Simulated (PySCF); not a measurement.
# C₁₆H₆: electronic excitations, NMR shifts

What do calculations give for the electronic excitations, NMR shifts of C₁₆H₆ (`CC#CC#CC#CC#CC#CC#CC#CC`)?

Programs: PySCF 2.14.0, with routines of our own; each step states its level. All values are computed. Atoms count from 0.

## 1. The starting structure

22 atoms, charge 0, multiplicity 1; geometry from: GFN2-xTB.

## 2. Electronic excitations: TDDFT CAM-B3LYP/STO-3G in cyclohexane

The job: settings as JSON, then the geometry in Å.

```
{"job": {"kind": "uv", "basis": "STO-3G", "grid": 1, "kgrid": 1, "vcut": 0.6, "nstates": 16, "ntriplets": 0, "tda": false, "delta": [], "pop": false, "xc": "CAM-B3LYP", "solvent": "cyclohexane", "scf": {"guess": "huckel"}}, "charge": 0, "multiplicity": 1}
C     -9.402576    -1.023920    -1.950414
C     -8.010035    -0.871837    -1.619468
C     -6.838341    -0.745636    -1.338609
C     -5.538188    -0.603032    -1.030493
C     -4.353764    -0.472025    -0.751858
C     -3.066389    -0.332730    -0.444533
C     -1.878573    -0.205401    -0.158781
C     -0.594720    -0.066695     0.147061
C      0.594630     0.065413     0.429126
C      1.878505     0.205389     0.733840
C      3.066342     0.334409     1.018455
C      4.353873     0.474975     1.325080
C      5.537748     0.604709     1.606395
C      6.837733     0.746077     1.915300
C      8.009687     0.872497     2.194691
C      9.401734     1.025018     2.526789
H     -9.693180    -0.284850    -2.698328
H    -10.017123    -0.884277    -1.059980
H     -9.586013    -2.021690    -2.351468
H      9.642987     2.081708     2.649468
H     10.024052     0.612024     1.731833
H      9.625365     0.501505     3.457377
```

Method: TDDFT CAM-B3LYP/STO-3G, vertical, IEF-PCM cyclohexane (non-equilibrium linear response), core orbitals frozen in the response, virtual orbitals cut by energy.

On the command line:

```sh
OMP_NUM_THREADS=1 python large_run.py task.json out
```

This one command runs all jobs of the session in turn.

What it wrote:

```text
final grid: 94099 points
cycle   1  E = -603.9960695021  dE = -2.402e+01  |g| = 1.458e+00  |ddm| = 2.276e+01
cycle   2  E = -603.1094545772  dE =  8.866e-01  |g| = 1.915e+00  |ddm| = 4.738e+00
cycle   3  E = -604.7720352353  dE = -1.663e+00  |g| = 5.157e-01  |ddm| = 3.558e+00
cycle   4  E = -604.8653190818  dE = -9.328e-02  |g| = 2.828e-01  |ddm| = 1.132e+00
cycle   5  E = -604.8922276132  dE = -2.691e-02  |g| = 6.295e-02  |ddm| = 3.663e-01
cycle   6  E = -604.8937407936  dE = -1.513e-03  |g| = 2.410e-02  |ddm| = 1.024e-01
cycle   7  E = -604.8939435832  dE = -2.028e-04  |g| = 1.298e-02  |ddm| = 4.237e-02
cycle   8  E = -604.8940134399  dE = -6.986e-05  |g| = 2.326e-03  |ddm| = 2.543e-02
cycle   9  E = -604.8940176430  dE = -4.203e-06  |g| = 1.341e-03  |ddm| = 4.342e-03
cycle  10  E = -604.8940172966  dE =  3.464e-07  |g| = 3.870e-04  |ddm| = 1.725e-03
cycle  11  E = -604.8940159992  dE =  1.297e-06  |g| = 1.167e-04  |ddm| = 6.745e-04
cycle  12  E = -604.8940163426  dE = -3.435e-07  |g| = 2.240e-05  |ddm| = 2.122e-04
converged SCF energy = -604.8940163426

Static polarisability (au): isotropic 275.592, principal 21.333 21.342 784.102

Singlet excitations
state   eV       nm        f      main configurations
  1   2.8625    433.1   0.00000   H->L 0.46, H-1->L+1 0.46
  2   3.0122    411.6   0.00003   H->L+1 0.28, H-1->L 0.28, H-1->L+1 0.19
  3   3.0122    411.6   0.00003   H-1->L+1 0.28, H->L 0.28, H-1->L 0.19
  4   4.0520    306.0   0.00000   H-2->L 0.31, H-3->L+1 0.31, H->L+2 0.15
  5   4.2459    292.0   0.00003   H-2->L+1 0.23, H-3->L 0.23, H-3->L+1 0.10
  6   4.2459    292.0   0.00003   H-3->L+1 0.23, H-2->L 0.23, H-3->L 0.10
  7   5.0788    244.1   8.00161   H->L+1 0.49, H-1->L 0.49
  8   5.2737    235.1   0.00000   H-4->L 0.27, H-5->L+1 0.27, H-2->L+2 0.13
  9   5.5102    225.0   0.00029   H-4->L+1 0.23, H-5->L 0.23
 10   5.5103    225.0   0.00027   H-5->L+1 0.23, H-4->L 0.23
 11   5.8893    210.5   0.00000   H-2->L+1 0.34, H-3->L 0.34, H->L+3 0.13
 12   5.9196    209.4   0.00000   H->L+2 0.31, H-1->L+3 0.27, H-2->L 0.17
 13   5.9249    209.3   0.00000   H->L+3 0.30, H-1->L+2 0.30, H-3->L 0.15
 14   5.9249    209.3   0.00000   H-1->L+3 0.33, H->L+2 0.28, H-3->L+1 0.16
 15   6.4056    193.6   0.00000   H-6->L 0.26, H-7->L+1 0.26, H-4->L+2 0.10
 16   6.6723    185.8   0.00009   H-6->L+1 0.25, H-7->L 0.25
```

It took 11 s on 1 thread of Arm Neoverse V1, shared host; peak memory 0.56 GiB.

Frontier orbitals and where they lie:

```tsv
orbital	eV	atoms
HOMO−4	-8.17	C2 12 %, C13 12 %, C1 10 %
HOMO−3	-6.80	C14 12 %, C1 12 %, C11 12 %
HOMO−2	-6.80	C14 12 %, C1 12 %, C11 12 %
HOMO−1	-5.44	C5 10 %, C10 10 %, C3 9 %
HOMO	-5.44	C5 10 %, C10 10 %, C3 9 %
LUMO	0.55	C5 12 %, C10 12 %, C8 11 %
LUMO+1	0.55	C10 12 %, C5 12 %, C8 11 %
LUMO+2	2.61	C14 11 %, C1 11 %, C11 11 %
LUMO+3	2.61	C14 11 %, C1 11 %, C11 11 %
```

With each of the 16 states as a Gaussian band of 0.4 eV half-width at 1/e, the curve within the window shown has maxima at 244 nm (ε 320,000) L/(mol cm). Beyond the last state computed it falls off for lack of states. The curve at chosen wavelengths:

nm, ε (L/mol/cm) and a bar:
```
      178          2 
      193          6 
      208       2377 
      222      63573 #######
      237     278020 ##############################
      252     278625 ##############################
      267     100845 ###########
      282      18092 ##
      296       2356 
      311        195 
      326         14 
      341          1 
      356          1 
      370          1 
      385          2 
      400          2 
      415          2 
      430          2 
      444          2 
      459          1 
      474          1 
      489          1 
      504          0 
      518          0 
      533          0 
      548          0
```

Ground-state properties from the same run:

```tsv
property	computed
dipole moment (D)	0.00
polarisability (Å³)	40.84
HOMO–LUMO gap (eV)	5.99
−ε(HOMO) (eV)	5.44
```

## 3. NMR shifts: GIAO KT3/pcSseg-1

The job, as its differences from that of step 2:

```diff
@@ -1,2 +1,2 @@
-{"job": {"kind": "uv", "basis": "STO-3G", "grid": 1, "kgrid": 1, "vcut": 0.6, "nstates": 16, "ntriplets": 0, "tda": false, "delta": [], "pop": false, "xc": "CAM-B3LYP", "solvent": "cyclohexane", "scf": {"guess": "huckel"}}, "charge": 0, "multiplicity": 1}
+{"job": {"kind": "nmr", "basis": "pcSseg-1", "pop": false, "xc": "KT3"}, "charge": 0, "multiplicity": 1}
 C     -9.402576    -1.023920    -1.950414
```

Method: GIAO KT3/pcSseg-1 NMR shielding, non-relativistic, gas phase.

What it wrote:

```text
start: PBE on a coarse grid of 20663 points
cycle   1  E = -611.8409888858  dE =  2.684e+00  |g| = 6.966e-01  |ddm| = 6.848e+00
cycle   2  E = -611.8316059467  dE =  9.383e-03  |g| = 7.089e-01  |ddm| = 2.012e+00
cycle   3  E = -611.9333569961  dE = -1.018e-01  |g| = 3.699e-01  |ddm| = 1.174e+00
cycle   4  E = -611.9694200563  dE = -3.606e-02  |g| = 1.098e-01  |ddm| = 4.801e-01
cycle   5  E = -611.9720784913  dE = -2.658e-03  |g| = 6.323e-02  |ddm| = 1.862e-01
cycle   6  E = -611.9733899652  dE = -1.311e-03  |g| = 2.204e-02  |ddm| = 7.583e-02
cycle   7  E = -611.9734950792  dE = -1.051e-04  |g| = 1.270e-02  |ddm| = 2.564e-02
cycle   8  E = -611.9735354193  dE = -4.034e-05  |g| = 3.158e-03  |ddm| = 1.171e-02
final grid: 201599 points
cycle   9  E = -623.1093499697  dE = -3.656e-02  |g| = 2.662e-02  |ddm| = 1.582e+00
cycle  10  E = -623.1090527776  dE =  2.972e-04  |g| = 3.720e-02  |ddm| = 9.157e-02
cycle  11  E = -623.1089181346  dE =  1.346e-04  |g| = 4.004e-02  |ddm| = 7.364e-02
cycle  12  E = -623.1095135486  dE = -5.954e-04  |g| = 7.355e-03  |ddm| = 4.437e-02
cycle  13  E = -623.1095277370  dE = -1.419e-05  |g| = 2.775e-03  |ddm| = 9.119e-03
cycle  14  E = -623.1095299615  dE = -2.224e-06  |g| = 1.149e-03  |ddm| = 3.493e-03
cycle  15  E = -623.1095308731  dE = -9.116e-07  |g| = 5.346e-04  |ddm| = 1.821e-03
cycle  16  E = -623.1095310051  dE = -1.321e-07  |g| = 9.351e-05  |ddm| = 6.936e-04
converged SCF energy = -623.1095310051

GIAO shielding tensors (ppm)
atom      isotropic    diamagn.    paramagn.     s11        s22        s33       span
  0 C      177.372     259.651     -82.279    166.897    166.904    198.316     31.419
  1 C      116.226     280.494    -164.269     24.827     24.840    299.010    274.184
  2 C      119.936     251.131    -131.195     43.205     43.209    273.394    230.189
  3 C      129.441     257.984    -128.543     48.283     48.286    291.753    243.470
  4 C      126.741     254.466    -127.726     48.739     48.740    282.743    234.004
  5 C      128.012     252.263    -124.251     47.186     47.190    289.661    242.475
  6 C      127.173     253.664    -126.491     47.621     47.622    286.275    238.654
  7 C      127.603     253.675    -126.072     47.311     47.316    288.182    240.870
  8 C      127.607     253.684    -126.077     47.317     47.318    288.184    240.867
  9 C      127.178     253.639    -126.460     47.624     47.631    286.280    238.656
 10 C      128.012     252.282    -124.270     47.186     47.189    289.661    242.474
 11 C      126.740     254.516    -127.776     48.735     48.748    282.738    234.004
 12 C      129.441     258.037    -128.596     48.279     48.286    291.759    243.480
 13 C      119.949     251.232    -131.284     43.211     43.242    273.393    230.182
 14 C      116.218     280.759    -164.541     24.795     24.835    299.023    274.229
 15 C      177.388     259.757     -82.368    166.898    166.957    198.310     31.411
 16 H       29.451      27.769       1.682     24.432     27.730     36.190     11.758
 17 H       29.448      26.550       2.897     24.428     27.731     36.184     11.756
 18 H       29.449      27.524       1.924     24.430     27.731     36.185     11.755
 19 H       29.448      27.236       2.212     24.423     27.737     36.182     11.759
 20 H       29.453      27.903       1.550     24.433     27.734     36.190     11.757
 21 H       29.449      26.602       2.847     24.432     27.729     36.187     11.756
```

It took 11 s on 1 thread of Arm Neoverse V1, shared host; peak memory 0.48 GiB.

The references, computed at this level on geometries of the same kind, shield at (ppm): 1H TMS 31.76, 13C TMS 184.7. Their shielding less the atom's gives the shift. The references are single molecules in the gas phase. Atoms listed in one row are averaged.

```tsv
atoms	environment	σ (ppm)	δ (ppm)
C1, C14	alkyne carbon	116.2	68.5
C2, C13	alkyne carbon	119.9	64.7
C4, C11	alkyne carbon	126.7	57.9
C6, C9	alkyne carbon	127.2	57.5
C7, C8	alkyne carbon	127.6	57.1
C5, C10	alkyne carbon	128.0	56.7
C3, C12	alkyne carbon	129.4	55.2
C0, C15	propargylic methyl carbon	177.4	7.3
H16, H17, H18, H19, H20, H21	hydrogen on a propargylic methyl carbon	29.45	2.31
```

## 4. Electronic excitations: TDA KT2/6-31G**

The job, as its differences from that of step 3:

```diff
@@ -1,2 +1,2 @@
-{"job": {"kind": "nmr", "basis": "pcSseg-1", "pop": false, "xc": "KT3"}, "charge": 0, "multiplicity": 1}
+{"job": {"kind": "uv", "basis": "6-31G**", "grid": 1, "kgrid": 0, "vcut": null, "nstates": 5, "ntriplets": 0, "tda": true, "delta": [], "pop": false, "xc": "KT2", "scf": {"conv": 0.0001}}, "charge": 0, "multiplicity": 1}
 C     -9.402576    -1.023920    -1.950414
```

With the program's defaults for keys left out, this is: TDA KT2/6-31G**, vertical, gas phase, core orbitals frozen in the response.

What it wrote:

```text
nearly dependent basis: matrix products in double precision
final grid: 94099 points
cycle   1  E = -624.0356607709  dE =  2.803e+00  |g| = 6.312e-01  |ddm| = 6.641e+01
cycle   2  E = -624.0503996204  dE = -1.474e-02  |g| = 5.848e-01  |ddm| = 9.582e+00
cycle   3  E = -624.1202093292  dE = -6.981e-02  |g| = 3.264e-01  |ddm| = 3.642e+00
cycle   4  E = -624.1505583966  dE = -3.035e-02  |g| = 8.739e-02  |ddm| = 6.902e-01
cycle   5  E = -624.1521819531  dE = -1.624e-03  |g| = 5.456e-02  |ddm| = 2.452e-01
cycle   6  E = -624.1532446194  dE = -1.063e-03  |g| = 1.658e-02  |ddm| = 7.868e-02
cycle   7  E = -624.1532985746  dE = -5.396e-05  |g| = 1.105e-02  |ddm| = 2.933e-02
cycle   8  E = -624.1533324358  dE = -3.386e-05  |g| = 2.393e-03  |ddm| = 1.691e-02
converged SCF energy = -624.1533324358

Static polarisability (au): isotropic 455.739, principal 60.159 60.167 1246.891

Singlet excitations
state   eV       nm        f      main configurations
  1   2.0370    608.7   0.00000   H->L 0.48, H-1->L+1 0.47
  2   2.0645    600.6   0.00004   H->L+1 0.46, H-1->L 0.45
  3   2.0645    600.6   0.00004   H-1->L+1 0.46, H->L 0.45
  4   3.0301    409.2   0.00000   H-2->L 0.46, H-3->L+1 0.46
  5   3.0694    403.9   0.00001   H-3->L+1 0.45, H-2->L 0.44
```

Wall time 5.4 s (1 thread of Arm Neoverse V1, shared host); peak memory 0.62 GiB.

[end of part 1 of 2]
